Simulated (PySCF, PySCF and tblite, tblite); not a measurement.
# C₃H₇AsO₂: a scan of pyramidal angle, part 3 of 3

PySCF and tblite. Atoms count from 0. Earlier steps stand in the parts before.

## 14. Couplings, coordinate held at 60.2: B3LYP/pcseg-1+pcJ-1

The job: settings as JSON, then the geometry in Å.

```
{"job": {"kind": "j", "xc": "B3LYP", "basis": {"default": "pcseg-1", "H": "pcJ-1"}, "nuclei": ["H"], "every": 2, "pop": false}, "charge": 0, "multiplicity": 1}
C      1.993327     1.009643    -0.201399
O      0.639321     0.582384    -0.262457
C      0.370279    -0.708166     0.020466
O      1.208139    -1.504858     0.345721
C     -1.093650    -0.978743    -0.140523
As    -2.110919     0.760917    -0.235759
H      2.221868     1.540036    -1.124925
H      2.114916     1.679418     0.650378
H      2.644789     0.140726    -0.086582
H     -1.219194    -1.545863    -1.068364
H     -1.438374    -1.613434     0.675285
H     -3.301509    -0.100519     0.128073
H     -2.023351     0.724132     1.265702
```

Log:

```text
coarse grid: 50536 points
cycle   1  E = -2504.4558948899  dE =  4.983e-03  |g| = 8.490e-01  |ddm| = 3.323e+00
cycle   2  E = -2504.0721980886  dE =  3.837e-01  |g| = 1.650e+00  |ddm| = 2.023e+00
cycle   3  E = -2504.5786969669  dE = -5.065e-01  |g| = 2.872e-01  |ddm| = 1.523e+00
cycle   4  E = -2504.5940535129  dE = -1.536e-02  |g| = 8.868e-02  |ddm| = 2.823e-01
cycle   5  E = -2504.5953908790  dE = -1.337e-03  |g| = 2.202e-02  |ddm| = 6.467e-02
cycle   6  E = -2504.5954941634  dE = -1.033e-04  |g| = 7.026e-03  |ddm| = 2.380e-02
cycle   7  E = -2504.5955070093  dE = -1.285e-05  |g| = 1.556e-03  |ddm| = 8.370e-03
cycle   8  E = -2504.5955075973  dE = -5.880e-07  |g| = 4.166e-04  |ddm| = 2.201e-03
final grid: 106720 points
cycle   9  E = -2504.5954823924  dE =  5.279e-08  |g| = 7.704e-04  |ddm| = 1.707e-03
cycle  10  E = -2504.5954819609  dE =  4.315e-07  |g| = 1.674e-03  |ddm| = 1.998e-03
cycle  11  E = -2504.5954825170  dE = -5.561e-07  |g| = 1.488e-04  |ddm| = 1.339e-03
cycle  12  E = -2504.5954825223  dE = -5.269e-09  |g| = 1.296e-05  |ddm| = 1.348e-04
cycle  13  E = -2504.5954825223  dE = -4.184e-11  |g| = 4.584e-06  |ddm| = 1.796e-05
converged SCF energy = -2504.5954825223

Indirect spin-spin couplings (Hz)
  i      j    bonds     total        FC       PSO       DSO        SD
  6 H    7 H    2    -11.579   -11.113     2.116    -2.582         -
  6 H    8 H    2    -12.181   -11.702     1.965    -2.444         -
  6 H    9 H    5      0.718     0.914     0.559    -0.755         -
  6 H   10 H    5     -0.597    -0.102     1.002    -1.498         -
  6 H   11 H    6     -1.370    -0.039     0.544    -1.874         -
  6 H   12 H    6     -0.441     0.015     0.556    -1.012         -
  7 H    8 H    2    -12.621   -12.197     1.916    -2.340         -
  7 H    9 H    5      0.242     0.703     0.998    -1.459         -
  7 H   10 H    5      0.663     0.985     0.700    -1.022         -
  7 H   11 H    6     -1.223     0.017     0.470    -1.711         -
  7 H   12 H    6      0.346     0.066    -0.015     0.295         -
  8 H    9 H    5     -0.176     0.037     0.666    -0.879         -
  8 H   10 H    5     -0.355    -0.040     0.814    -1.129         -
  8 H   11 H    6     -0.297     0.739     0.641    -1.677         -
  9 H   10 H    2    -18.166   -18.849     1.934    -1.251         -
  9 H   11 H    3      2.627     2.155     0.187     0.285         -
  9 H   12 H    3      9.612    11.163     1.083    -2.634         -
 10 H   11 H    3      5.273     3.641    -0.433     2.065         -
 10 H   12 H    3      7.159     5.545    -0.454     2.068         -
 11 H   12 H    2    -24.287   -26.454    -0.016     2.183         -
```

It took 18 s on 1 thread of INTEL XEON PLATINUM 8581C at 2.10GHz, shared host; peak memory 0.89 GiB.

Key values: HOMO -7.63 eV, LUMO -0.10 eV; dipole 1.42 D.

## 15. Couplings, coordinate held at -7.5: B3LYP/pcseg-1+pcJ-1

The job: settings as JSON, then the geometry in Å.

```
{"job": {"kind": "j", "xc": "B3LYP", "basis": {"default": "pcseg-1", "H": "pcJ-1"}, "nuclei": ["H"], "every": 2, "pop": false}, "charge": 0, "multiplicity": 1}
C      2.032260     0.884316     0.038065
O      0.915721     0.174242     0.546552
C      0.272729    -0.640045    -0.329004
O      0.579168    -0.739335    -1.493716
C     -0.929346    -1.235274     0.304894
As    -2.273241     0.190398     0.090009
H      1.836133     1.220576    -0.982267
H      2.191703     1.733215     0.698954
H      2.914281     0.240037     0.034236
H     -1.295601    -2.109250    -0.228855
H     -0.815365    -1.405257     1.373576
H     -3.066148     0.358013    -1.132541
H     -2.347311     1.330507     1.011881
```

Log:

```text
coarse grid: 50536 points
cycle   1  E = -2504.3919184487  dE =  1.071e-01  |g| = 8.655e-01  |ddm| = 3.380e+00
cycle   2  E = -2503.9598295632  dE =  4.321e-01  |g| = 1.726e+00  |ddm| = 2.126e+00
cycle   3  E = -2504.5229613060  dE = -5.631e-01  |g| = 2.805e-01  |ddm| = 1.589e+00
cycle   4  E = -2504.5371805577  dE = -1.422e-02  |g| = 9.790e-02  |ddm| = 2.834e-01
cycle   5  E = -2504.5388237586  dE = -1.643e-03  |g| = 2.159e-02  |ddm| = 7.362e-02
cycle   6  E = -2504.5389319796  dE = -1.082e-04  |g| = 6.430e-03  |ddm| = 2.547e-02
cycle   7  E = -2504.5389423706  dE = -1.039e-05  |g| = 1.701e-03  |ddm| = 7.428e-03
cycle   8  E = -2504.5389430742  dE = -7.036e-07  |g| = 4.010e-04  |ddm| = 2.151e-03
final grid: 106720 points
cycle   9  E = -2504.5389432006  dE =  4.534e-08  |g| = 7.016e-04  |ddm| = 1.395e-03
cycle  10  E = -2504.5389428732  dE =  3.274e-07  |g| = 1.481e-03  |ddm| = 1.813e-03
cycle  11  E = -2504.5389433000  dE = -4.268e-07  |g| = 1.440e-04  |ddm| = 1.192e-03
cycle  12  E = -2504.5389433046  dE = -4.636e-09  |g| = 1.400e-05  |ddm| = 1.363e-04
cycle  13  E = -2504.5389433047  dE = -6.639e-11  |g| = 3.081e-06  |ddm| = 1.601e-05
converged SCF energy = -2504.5389433047

Indirect spin-spin couplings (Hz)
  i      j    bonds     total        FC       PSO       DSO        SD
  6 H    7 H    2    -11.542   -11.030     2.003    -2.514         -
  6 H    8 H    2    -12.855   -12.480     1.867    -2.241         -
  6 H    9 H    5     -0.434    -0.060     0.853    -1.228         -
  6 H   10 H    5     -0.363     0.009     0.978    -1.349         -
  6 H   11 H    6     -0.370     0.087     0.095    -0.552         -
  7 H    8 H    2    -11.134   -10.599     2.088    -2.624         -
  7 H    9 H    5     -0.494    -0.011     1.013    -1.496         -
  7 H   11 H    6     -0.819     0.035     0.401    -1.255         -
  7 H   12 H    6      0.254    -0.051    -0.008     0.314         -
  8 H   11 H    6     -0.566     0.223     0.590    -1.379         -
  8 H   12 H    6     -0.493    -0.159     0.605    -0.940         -
  9 H   10 H    2    -10.753   -11.158     2.113    -1.708         -
  9 H   11 H    3     -2.705    -1.858     0.260    -1.107         -
  9 H   12 H    3      5.649     9.240     1.057    -4.649         -
 10 H   11 H    3      5.082     8.700     1.036    -4.653         -
 10 H   12 H    3     -2.824    -2.008     0.234    -1.050         -
 11 H   12 H    2     52.156    57.340     1.166    -6.350         -
```

Run time: 18 s. Hardware: 1 thread of INTEL XEON PLATINUM 8581C at 2.10GHz, shared host; peak memory 0.9 GiB.

Key values: HOMO -5.17 eV, LUMO -1.26 eV; dipole 1.70 D.

## 16. Couplings, coordinate held at -60.2: B3LYP/pcseg-1+pcJ-1

The job: settings as JSON, then the geometry in Å.

```
{"job": {"kind": "j", "xc": "B3LYP", "basis": {"default": "pcseg-1", "H": "pcJ-1"}, "nuclei": ["H"], "every": 2, "pop": false}, "charge": 0, "multiplicity": 1}
C      2.038721     0.926877     0.158863
O      0.714510     0.472143     0.394467
C      0.319822    -0.606080    -0.314315
O      1.015756    -1.137785    -1.135920
C     -1.069077    -1.000120     0.072133
As    -2.049718     0.632438     0.743285
H      2.198006     1.078145    -0.910682
H      2.144742     1.863459     0.699326
H      2.760077     0.191655     0.522241
H     -1.567663    -1.472242    -0.772608
H     -0.988832    -1.740755     0.873401
H     -3.290245    -0.148247     0.364524
H     -2.194831     0.961790    -0.717673
```

Log:

```text
coarse grid: 50536 points
cycle   1  E = -2504.4562617129  dE =  5.402e-03  |g| = 8.513e-01  |ddm| = 3.315e+00
cycle   2  E = -2504.0748826435  dE =  3.814e-01  |g| = 1.646e+00  |ddm| = 1.967e+00
cycle   3  E = -2504.5812633686  dE = -5.064e-01  |g| = 2.770e-01  |ddm| = 1.469e+00
cycle   4  E = -2504.5954589401  dE = -1.420e-02  |g| = 8.876e-02  |ddm| = 2.737e-01
cycle   5  E = -2504.5968072581  dE = -1.348e-03  |g| = 2.155e-02  |ddm| = 6.505e-02
cycle   6  E = -2504.5969049963  dE = -9.774e-05  |g| = 6.988e-03  |ddm| = 2.343e-02
cycle   7  E = -2504.5969176360  dE = -1.264e-05  |g| = 1.531e-03  |ddm| = 8.197e-03
cycle   8  E = -2504.5969182020  dE = -5.660e-07  |g| = 4.213e-04  |ddm| = 2.199e-03
final grid: 106720 points
cycle   9  E = -2504.5969570193  dE =  5.303e-08  |g| = 7.477e-04  |ddm| = 1.589e-03
cycle  10  E = -2504.5969566362  dE =  3.831e-07  |g| = 1.586e-03  |ddm| = 1.925e-03
cycle  11  E = -2504.5969571388  dE = -5.026e-07  |g| = 1.590e-04  |ddm| = 1.264e-03
cycle  12  E = -2504.5969571448  dE = -6.008e-09  |g| = 1.276e-05  |ddm| = 1.508e-04
cycle  13  E = -2504.5969571448  dE = -3.956e-11  |g| = 3.345e-06  |ddm| = 1.674e-05
converged SCF energy = -2504.5969571448

Indirect spin-spin couplings (Hz)
  i      j    bonds     total        FC       PSO       DSO        SD
  6 H    7 H    2    -11.185   -10.673     2.039    -2.551         -
  6 H    8 H    2    -12.896   -12.535     1.871    -2.233         -
  6 H   10 H    5      0.268     0.662     0.969    -1.363         -
  6 H   11 H    6     -1.095    -0.019     0.512    -1.588         -
  6 H   12 H    6      0.300     0.041     0.063     0.196         -
  7 H    8 H    2    -11.024   -10.502     2.071    -2.593         -
  7 H    9 H    5     -0.291     0.217     0.981    -1.489         -
  7 H   10 H    5     -0.317     0.016     0.807    -1.140         -
  7 H   11 H    6     -1.212     0.188     0.504    -1.904         -
  7 H   12 H    6     -0.192     0.003     0.289    -0.485         -
  8 H    9 H    5     -0.267     0.108     0.898    -1.274         -
  8 H   10 H    5      1.037     1.079     0.352    -0.394         -
  8 H   11 H    6     -0.584     0.487     0.621    -1.693         -
  8 H   12 H    6     -0.332     0.090     0.708    -1.130         -
  9 H   10 H    2    -16.425   -17.066     1.962    -1.321         -
  9 H   11 H    3      5.878     4.200    -0.456     2.134         -
  9 H   12 H    3      6.299     4.785    -0.391     1.904         -
 10 H   11 H    3      2.108     1.789     0.253     0.065         -
 10 H   12 H    3     10.215    11.814     1.106    -2.704         -
 11 H   12 H    2    -24.439   -26.617    -0.020     2.197         -
```

It took 18 s on 1 thread of INTEL XEON PLATINUM 8581C at 2.10GHz, shared host; peak memory 0.9 GiB.

In short: HOMO -7.59 eV, LUMO -0.21 eV; dipole 1.48 D.

## 17. Couplings, coordinate held at 43.3: B3LYP/pcseg-1+pcJ-1

The job: settings as JSON, then the geometry in Å.

```
{"job": {"kind": "j", "xc": "B3LYP", "basis": {"default": "pcseg-1", "H": "pcJ-1"}, "nuclei": ["H"], "every": 2, "pop": false}, "charge": 0, "multiplicity": 1}
C      1.939427     1.029424    -0.071358
O      0.605867     0.540695    -0.014773
C      0.413999    -0.781027    -0.164740
O      1.302743    -1.569563    -0.341045
C     -1.043822    -1.114345    -0.061118
As    -2.100198     0.536639    -0.214827
H      2.097369     1.526538    -1.029129
H      2.066019     1.741023     0.742898
H      2.638775     0.197336     0.032548
H     -1.309834    -1.792740    -0.875941
H     -1.202219    -1.663965     0.872604
H     -3.521169     0.075919    -0.003404
H     -1.881022     1.294213     1.058859
```

Log:

```text
coarse grid: 50536 points
cycle   1  E = -2504.4560853077  dE =  3.768e-02  |g| = 8.495e-01  |ddm| = 3.354e+00
cycle   2  E = -2504.0689593024  dE =  3.871e-01  |g| = 1.658e+00  |ddm| = 2.028e+00
cycle   3  E = -2504.5797503761  dE = -5.108e-01  |g| = 2.878e-01  |ddm| = 1.524e+00
cycle   4  E = -2504.5951355292  dE = -1.539e-02  |g| = 9.216e-02  |ddm| = 2.878e-01
cycle   5  E = -2504.5965724752  dE = -1.437e-03  |g| = 2.270e-02  |ddm| = 6.734e-02
cycle   6  E = -2504.5966865985  dE = -1.141e-04  |g| = 6.805e-03  |ddm| = 2.561e-02
cycle   7  E = -2504.5966986689  dE = -1.207e-05  |g| = 1.503e-03  |ddm| = 7.952e-03
cycle   8  E = -2504.5966992096  dE = -5.406e-07  |g| = 4.010e-04  |ddm| = 2.039e-03
final grid: 106720 points
cycle   9  E = -2504.5966893008  dE =  1.953e-08  |g| = 7.320e-04  |ddm| = 2.015e-03
cycle  10  E = -2504.5966889165  dE =  3.843e-07  |g| = 1.589e-03  |ddm| = 1.853e-03
cycle  11  E = -2504.5966894117  dE = -4.952e-07  |g| = 1.441e-04  |ddm| = 1.251e-03
cycle  12  E = -2504.5966894164  dE = -4.751e-09  |g| = 1.192e-05  |ddm| = 1.210e-04
cycle  13  E = -2504.5966894165  dE = -4.729e-11  |g| = 4.816e-06  |ddm| = 1.798e-05
converged SCF energy = -2504.5966894165

Indirect spin-spin couplings (Hz)
  i      j    bonds     total        FC       PSO       DSO        SD
  6 H    7 H    2    -11.624   -11.155     2.117    -2.586         -
  6 H    8 H    2    -12.715   -12.300     1.912    -2.326         -
  6 H    9 H    5      0.668     0.953     0.645    -0.930         -
  6 H   11 H    6     -1.450     0.023     0.475    -1.948         -
  7 H    8 H    2    -12.105   -11.620     1.973    -2.458         -
  7 H    9 H    5     -0.599    -0.091     1.008    -1.516         -
  7 H   10 H    5      0.620     0.869     0.627    -0.877         -
  7 H   11 H    6     -1.409    -0.047     0.457    -1.819         -
  7 H   12 H    6      0.652     0.055    -0.109     0.707         -
  8 H    9 H    5     -0.358    -0.046     0.828    -1.140         -
  8 H   10 H    5     -0.186     0.025     0.654    -0.865         -
  8 H   11 H    6     -0.710     0.556     0.627    -1.894         -
  9 H   10 H    2    -19.508   -20.252     1.915    -1.170         -
  9 H   11 H    3     -0.167     0.097     0.185    -0.450         -
  9 H   12 H    3     12.566    15.463     1.044    -3.941         -
 10 H   11 H    3      3.789     3.915     0.127    -0.253         -
 10 H   12 H    3      6.279     6.428     0.090    -0.239         -
 11 H   12 H    2     -4.241    -2.010     0.701    -2.932         -
```

Wall time 18 s (1 thread of INTEL XEON PLATINUM 8581C at 2.10GHz, shared host); peak memory 0.9 GiB.

This run: HOMO -6.48 eV, LUMO -0.15 eV; dipole 1.39 D.

## 18. Couplings, coordinate held at -43.2: B3LYP/pcseg-1+pcJ-1

The job: settings as JSON, then the geometry in Å.

```
{"job": {"kind": "j", "xc": "B3LYP", "basis": {"default": "pcseg-1", "H": "pcJ-1"}, "nuclei": ["H"], "every": 2, "pop": false}, "charge": 0, "multiplicity": 1}
C      1.998947     0.927090     0.166372
O      0.713832     0.381016     0.425037
C      0.329907    -0.648492    -0.352865
O      0.989106    -1.071682    -1.263366
C     -1.019182    -1.134589     0.063861
As    -2.062936     0.473156     0.536831
H      2.126960     1.097801    -0.904449
H      2.049378     1.863660     0.714888
H      2.774726     0.240487     0.512498
H     -1.434413    -1.775971    -0.716869
H     -0.927867    -1.717134     0.983291
H     -3.503843     0.030364     0.472399
H     -2.006857     1.355960    -0.674769
```

Log:

```text
coarse grid: 50536 points
cycle   1  E = -2504.4545957630  dE =  3.597e-02  |g| = 8.539e-01  |ddm| = 3.342e+00
cycle   2  E = -2504.0741122967  dE =  3.805e-01  |g| = 1.650e+00  |ddm| = 1.979e+00
cycle   3  E = -2504.5812424331  dE = -5.071e-01  |g| = 2.752e-01  |ddm| = 1.469e+00
cycle   4  E = -2504.5952766293  dE = -1.403e-02  |g| = 9.234e-02  |ddm| = 2.786e-01
cycle   5  E = -2504.5967338951  dE = -1.457e-03  |g| = 2.184e-02  |ddm| = 6.739e-02
cycle   6  E = -2504.5968378544  dE = -1.040e-04  |g| = 6.723e-03  |ddm| = 2.465e-02
cycle   7  E = -2504.5968495771  dE = -1.172e-05  |g| = 1.460e-03  |ddm| = 7.558e-03
cycle   8  E = -2504.5968500826  dE = -5.055e-07  |g| = 4.066e-04  |ddm| = 1.980e-03
final grid: 106720 points
cycle   9  E = -2504.5968755618  dE =  2.232e-08  |g| = 6.779e-04  |ddm| = 1.871e-03
cycle  10  E = -2504.5968752493  dE =  3.125e-07  |g| = 1.441e-03  |ddm| = 1.695e-03
cycle  11  E = -2504.5968756557  dE = -4.065e-07  |g| = 1.416e-04  |ddm| = 1.124e-03
cycle  12  E = -2504.5968756602  dE = -4.437e-09  |g| = 1.118e-05  |ddm| = 1.175e-04
cycle  13  E = -2504.5968756602  dE = -3.593e-11  |g| = 3.709e-06  |ddm| = 1.749e-05
converged SCF energy = -2504.5968756602

Indirect spin-spin couplings (Hz)
  i      j    bonds     total        FC       PSO       DSO        SD
  6 H    7 H    2    -11.230   -10.725     2.031    -2.536         -
  6 H    8 H    2    -12.716   -12.347     1.880    -2.250         -
  6 H    9 H    5     -0.382    -0.079     0.735    -1.039         -
  6 H   11 H    6     -1.391    -0.043     0.488    -1.836         -
  6 H   12 H    6      0.468     0.006    -0.065     0.527         -
  7 H    8 H    2    -11.192   -10.673     2.079    -2.598         -
  7 H    9 H    5     -0.268     0.259     1.008    -1.534         -
  7 H   10 H    5     -0.169     0.122     0.765    -1.056         -
  7 H   11 H    6     -1.313     0.172     0.439    -1.923         -
  7 H   12 H    6      0.164    -0.006     0.106     0.064         -
  8 H    9 H    5     -0.431    -0.076     0.865    -1.220         -
  8 H   10 H    5      1.101     1.123     0.359    -0.381         -
  8 H   11 H    6     -0.612     0.637     0.604    -1.853         -
  8 H   12 H    6     -0.308     0.014     0.708    -1.030         -
  9 H   10 H    2    -14.292   -14.931     1.985    -1.347         -
  9 H   11 H    3      6.185     6.077     0.043     0.065         -
  9 H   12 H    3      1.766     2.309     0.298    -0.840         -
 10 H   11 H    3     -1.710    -0.824     0.354    -1.240         -
 10 H   12 H    3     13.684    16.677     1.049    -4.041         -
 11 H   12 H    2     -5.590    -3.350     0.697    -2.937         -
```

Wall time 17 s (1 thread of INTEL XEON PLATINUM 8581C at 2.10GHz, shared host); peak memory 0.9 GiB.

Key values: HOMO -6.52 eV, LUMO -0.30 eV; dipole 1.02 D.

## 19. The scan in numbers

The job: settings as JSON, then the geometry in Å.

```
{"job": {"smiles": "COC(=O)C[AsH2]", "charge": 0, "mult": 1, "motion": "pyramidal angle", "what": "arsenic", "atoms": [5], "drives": [{"terms": [["t", [12, 4, 11, 5], 0.3333333333333333], ["t", [4, 11, 12, 5], 0.3333333333333333], ["t", [11, 12, 4, 5], 0.3333333333333333]], "values": [-1.3, -1, -0.7, -0.35, 0, 0.35, 0.7, 1, 1.3], "scaled": true}], "study": "scan", "seed": 414, "jobs": [{"kind": "nmr", "xc": "BHandHLYP", "basis": "pcSseg-1", "every": 1}, {"kind": "j", "xc": "B3LYP", "basis": {"default": "pcseg-1", "H": "pcJ-1"}, "nuclei": ["H"], "every": 2}], "xc": "BHandHLYP", "basis": "pcSseg-1", "kind": "scan"}, "charge": 0, "multiplicity": 1}
C      2.022153     0.929610     0.163009
O      0.705194     0.448986     0.387455
C      0.329214    -0.628092    -0.329974
O      1.027296    -1.139333    -1.162536
C     -1.050214    -1.053200     0.060228
As    -2.050422     0.555214     0.655988
H      2.187019     1.093649    -0.903738
H      2.105534     1.863286     0.712313
H      2.753113     0.204481     0.527312
H     -1.516126    -1.592785    -0.765475
H     -0.965055    -1.740043     0.907155
H     -3.402409    -0.082835     0.452133
H     -2.149685     1.141548    -0.721598
```

Log:

```text
coordinate    xTB      DFT (kcal/mol)
    60.20    5.017    7.801
    53.30    0.189    0.834
    43.30    6.260    4.991
    27.70   27.770   23.669
    -7.50   56.823   42.818
   -27.70   27.175   25.088
   -43.20    6.022    4.889
   -53.30    0.000    0.000
   -60.20    4.903    6.658
```

Shieldings (ppm) of atoms that vary much, hydrogens weighed ten times:

```tsv
coordinate (°)	DFT energy (kcal/mol)	As5	O3	H11	H12	O1
60.2	7.80	1911	-93.5	29.29	29.10	152.5
53.3	0.83	1761	-95.9	28.97	28.77	150.3
43.3	4.99	1671	-97.4	28.26	28.17	149.3
27.7	23.67	1687	-95.7	27.30	27.20	148.5
-7.5	42.82	1745	-84.8	26.51	26.68	168.0
-27.7	25.09	1608	-111.7	26.69	27.28	152.6
-43.2	4.89	1638	-117.5	27.99	28.34	154.0
-53.3	0.00	1748	-115.9	28.85	28.96	152.4
-60.2	6.66	1904	-112.7	29.18	29.13	152.0
```

Couplings (Hz) that vary most:

```tsv
coordinate (°)	H11–H12	H10–H12	H9–H12	H9–H11	H9–H10	H10–H11
60.2	-24.3	7.2	9.6	2.6	-18.2	5.3
43.3	-4.2	6.3	12.6	-0.2	-19.5	3.8
-7.5	52.2	-2.8	5.6	-2.7	-10.8	5.1
-43.2	-5.6	13.7	1.8	6.2	-14.3	-1.7
-60.2	-24.4	10.2	6.3	5.9	-16.4	2.1
```

## 20. What came out

The summary covers parts 1 to 3.

| quantity | value |
| --- | --- |
| energy range along the scan | DFT 42.82, xTB 56.82 kcal/mol |
| range of σ(As5) | 1608 to 1911 ppm |

What this shows: The coupling H11–H12 swings from -24.4 to 52.2 Hz along the coordinate. Some points lie very high in energy and are hardly visited; their couplings need not be those of the molecule. The DFT energy changes by 42.82 kcal/mol over the points computed, against kT of 0.59 kcal/mol at 298 K.

Hardware used for the timed runs behind this: one thread of Intel Xeon Platinum 8581C. The machines were shared with other jobs.
